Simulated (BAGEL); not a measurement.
# GaBH3ClO (SMILES O[B](Cl)[GaH2]): a chain of runs

Wanted: a single-point energy (HF/def2-SV(P)), then a single-point energy (NEVPT2(2,2)/def2-SV(P)) of GaBH3ClO. 

The calculation is run with BAGEL 1.2.2.

1 further run of the same task is left out (set aside as unsound or not needed).

### 1 The molecule

The species is GaBH3ClO (7 atoms), meant as a singlet with charge 0. SMILES: `O[B](Cl)[GaH2]`. The O1–H5 distance was set to 2.221 Å, away from the relaxed value. At this shape a bond of the SMILES string is far longer than usual.

Bond lengths: O1–B2 1.344 Å, B2–Cl3 1.789 Å, B2–Ga4 2.095 Å, Ga4–H6 1.572 Å, Ga4–H7 1.572 Å. Angles: O1–B2–Cl3 118.4°, O1–B2–Ga4 123.4°, Cl3–B2–Ga4 118.3°, B2–Ga4–H6 121.3°, B2–Ga4–H7 121.3°, H6–Ga4–H7 117.4°.

### 2 The energy at HF/def2-SV(P) (density fitting with svp-jkfit) (run 1)

File calc.json:

```json
{ "bagel" : [

{
  "title" : "molecule",
  "basis" : "def2-sv_p_.json",
  "df_basis" : "svp-jkfit",
  "angstrom" : "false",
  "geometry" : [
    { "atom" : "O", "xyz" : [ -1.58449756,  0.04843368,  1.80404405 ] },
    { "atom" : "B", "xyz" : [ -0.04701639,  1.11461716,  0.08590506 ] },
    { "atom" : "Cl", "xyz" : [  1.71212966, -0.90984644, -1.97087285 ] },
    { "atom" : "Ga", "xyz" : [  0.39574645,  5.02842894, -0.30848078 ] },
    { "atom" : "H", "xyz" : [ -1.60796796, -4.14662604,  1.71190290 ] },
    { "atom" : "H", "xyz" : [ -1.29310179,  6.58990963, -2.18932519 ] },
    { "atom" : "H", "xyz" : [  2.50392491,  6.50184840,  1.17930060 ] }
  ]
},
{
  "title" : "hf"
},
{
  "title" : "print",
  "file" : "orbitals.molden",
  "orbitals" : "true"
}

]}
```

The basis set def2-SV(P) is read from a file made from the Basis Set Exchange's data (not shown).

Launch:

```
$ BAGEL_NUM_THREADS=1 BAGEL calc.json > calc.out
```

What it wrote:

```text
* using 1 threads per process

  ===============================================================
  ===============================================================

  *** Geometry ***

  { "atom" : "O", "xyz" : [     -1.584498,      0.048434,      1.804044 ] },
  { "atom" : "B", "xyz" : [     -0.047016,      1.114617,      0.085905 ] },
  { "atom" : "Cl", "xyz" : [      1.712130,     -0.909846,     -1.970873 ] },
  { "atom" : "Ga", "xyz" : [      0.395746,      5.028429,     -0.308481 ] },
  { "atom" : "H", "xyz" : [     -1.607968,     -4.146626,      1.711903 ] },
  { "atom" : "H", "xyz" : [     -1.293102,      6.589910,     -2.189325 ] },
  { "atom" : "H", "xyz" : [      2.503925,      6.501848,      1.179301 ] },

  Number of auxiliary basis functions:      600

  Since a DF basis is specified, we compute 2- and 3-index integrals:
    o Being stored without compression. Storage requirement is 0.034 GB

  Number of basis functions:       84
  Number of electrons      :       64

    * METHOD: MOLECULE                             0.32

  *** RHF ***

  === Nuclear Repulsion ===
   271.3922685254

      * DIIS with orbital gradients will be used.

  === RHF iteration (def2-sv_p_.json) ===
      0      -2483.07272724          0.01977911           0.10
      1      -2482.81099125          0.03237763           0.10
      2      -2483.38616833          0.00219323           0.10
      3      -2483.39092191          0.00108303           0.10
      4      -2483.39187743          0.00043550           0.10
      5      -2483.39207747          0.00018175           0.10
      6      -2483.39212943          0.00007843           0.10
      7      -2483.39214101          0.00003112           0.10
      8      -2483.39214318          0.00001300           0.10
      9      -2483.39214362          0.00000701           0.10
     10      -2483.39214374          0.00000326           0.10
     11      -2483.39214376          0.00000184           0.10
     12      -2483.39214377          0.00000068           0.10
     13      -2483.39214377          0.00000034           0.10
     14      -2483.39214377          0.00000015           0.10
     15      -2483.39214377          0.00000003           0.10
     16      -2483.39214377          0.00000001           0.10
     17      -2483.39214377          0.00000001           0.10
    * SCF iteration converged.

    * Permanent dipole moment:
           (    0.016184,     0.364659,    -0.007931) a.u.

    * METHOD: HF                                   1.98

    * METHOD: PRINT                                0.01

  ===============================================================
```

It took 2.5 s on 1 thread of Arm Neoverse V2, shared host; peak memory 0.15 GiB.

### 3 The energy at NEVPT2(2,2)/def2-SV(P) (density fitting with svp-jkfit) (run 2)

File job.json:

```json
{ "bagel": [

{
  "title": "molecule",
  "basis": "def2-sv_p_.json",
  "df_basis": "svp-jkfit",
  "geometry": [
    { "atom": "O", "xyz": [    -1.58449756,     0.04843368,     1.80404405 ] },
    { "atom": "B", "xyz": [    -0.04701639,     1.11461716,     0.08590506 ] },
    { "atom": "Cl", "xyz": [     1.71212966,    -0.90984644,    -1.97087285 ] },
    { "atom": "Ga", "xyz": [     0.39574645,     5.02842894,    -0.30848078 ] },
    { "atom": "H", "xyz": [    -1.60796796,    -4.14662604,     1.71190290 ] },
    { "atom": "H", "xyz": [    -1.29310179,     6.58990963,    -2.18932519 ] },
    { "atom": "H", "xyz": [     2.50392491,     6.50184840,     1.17930060 ] }
  ]
},

{ "title": "hf" },

{ "title": "casscf", "nstate": 1, "nact": 2, "nclosed": 31, "active": [32, 33], "maxiter": 200, "natocc": "true" },

{ "title": "nevpt2", "nstate": 1, "nact": 2, "nclosed": 31, "active": [32, 33], "maxiter": 200, "natocc": "true", "ncore": 16 },

{ "title": "print", "file": "orbitals.molden", "orbitals": "true" }

]}
```

The basis set def2-SV(P) is read from a file made from the Basis Set Exchange's data (not shown).

Launch:

```
$ BAGEL_NUM_THREADS=1 BAGEL job.json > job.out
```

What it wrote:

```text
* using 1 threads per process

  ===============================================================
  ===============================================================

  *** Geometry ***

  { "atom" : "O", "xyz" : [     -1.584498,      0.048434,      1.804044 ] },
  { "atom" : "B", "xyz" : [     -0.047016,      1.114617,      0.085905 ] },
  { "atom" : "Cl", "xyz" : [      1.712130,     -0.909846,     -1.970873 ] },
  { "atom" : "Ga", "xyz" : [      0.395746,      5.028429,     -0.308481 ] },
  { "atom" : "H", "xyz" : [     -1.607968,     -4.146626,      1.711903 ] },
  { "atom" : "H", "xyz" : [     -1.293102,      6.589910,     -2.189325 ] },
  { "atom" : "H", "xyz" : [      2.503925,      6.501848,      1.179301 ] },

  Number of auxiliary basis functions:      600

  Since a DF basis is specified, we compute 2- and 3-index integrals:
    o Being stored without compression. Storage requirement is 0.034 GB

  Number of basis functions:       84
  Number of electrons      :       64

    * METHOD: MOLECULE                             0.30

  *** RHF ***

  === Nuclear Repulsion ===
   271.3922685254

      * DIIS with orbital gradients will be used.

  === RHF iteration (def2-sv_p_.json) ===
      0      -2483.07272724          0.01977911           0.10
      1      -2482.81099125          0.03237763           0.10
      2      -2483.38616833          0.00219323           0.10
      3      -2483.39092191          0.00108303           0.10
      4      -2483.39187743          0.00043550           0.10
      5      -2483.39207747          0.00018175           0.10
      6      -2483.39212943          0.00007843           0.10
      7      -2483.39214101          0.00003112           0.10
      8      -2483.39214318          0.00001300           0.10
      9      -2483.39214362          0.00000701           0.10
     10      -2483.39214374          0.00000326           0.10
     11      -2483.39214376          0.00000184           0.10
     12      -2483.39214377          0.00000068           0.10
     13      -2483.39214377          0.00000034           0.10
     14      -2483.39214377          0.00000015           0.10
     15      -2483.39214377          0.00000003           0.10
     16      -2483.39214377          0.00000001           0.10
     17      -2483.39214377          0.00000001           0.10
    * SCF iteration converged.

    * Permanent dipole moment:
           (    0.016184,     0.364659,    -0.007931) a.u.

    * METHOD: HF                                   1.99

  ---------------------------
      CASSCF calculation
  ---------------------------

    ==== Active orbitals : =====
         Orbital 32
         Orbital 33
    ============================

    * nstate   :      1
    * nclosed  :     31
    * nact     :      2
    * nvirt    :     51
  === CASSCF iteration (def2-sv_p_.json) ===

    * Using the second-order algorithm

      0  0     -2483.43219278     5.30e-03      0.03

      1  0     -2483.48825655     4.60e-03      0.58

      2  0     -2483.50904429     1.05e-03      0.56

      3  0     -2483.50974299     2.02e-04      0.58

      4  0     -2483.50976429     3.84e-05      0.55

      5  0     -2483.50976504     7.69e-06      0.54

      6  0     -2483.50976507     1.64e-06      0.55

      7  0     -2483.50976507     3.71e-07      0.57

      8  0     -2483.50976507     8.65e-08      0.52

      9  0     -2483.50976507     2.06e-08      0.48

     10  0     -2483.50976507     4.95e-09      0.44

    * Second-order optimization converged. *

     guess   0:   closed 1.                   open ..

  === FCI iteration ===

      0  0     -2483.36640207     1.14e-01      0.00
      1  0     -2483.49128959     4.23e-02      0.00
      2  0 *   -2483.50976507     9.21e-16      0.00

     * ci vector, state   0, <S^2> = 0.0000
       2.     0.8416076740
       .2    -0.5400893659

    * METHOD: CASSCF                               5.62

    * freezing 16 orbitals

  === DF-NEVPT2 calculation ===

    * 3-index integral transformation done
    * assembly done

      NEVPT2 correlation energy:   -0.5599923722      0.15

          (+0)     -0.4872573100
          (+0)'    -0.0143831446
          (+1)     -0.0173295879
          (+1)'    -0.0000000000
          (+2)     -0.0001941714
          (-1)     -0.0404586649
          (-1)'     0.0000000000
          (-2)     -0.0003694935

      NEVPT2 total energy:       -2484.0697574414

    * METHOD: NEVPT2                               0.31

    * METHOD: PRINT                                0.01

  ===============================================================
```

Wall time 8.4 s (1 thread of Arm Neoverse V2, shared host); peak memory 0.15 GiB.

### 4 Summary of results

```
                                   quantity           value
         run 1, HF/def2-SV(P): total energy  -2483.39214 Eh
        run 1, HF/def2-SV(P): dipole moment          0.93 D
          run 1, HF/def2-SV(P): HOMO energy        -9.51 eV
          run 1, HF/def2-SV(P): LUMO energy        -2.34 eV
        run 1, HF/def2-SV(P): HOMO–LUMO gap         7.18 eV
run 2, NEVPT2(2,2)/def2-SV(P): total energy  -2484.06976 Eh
```
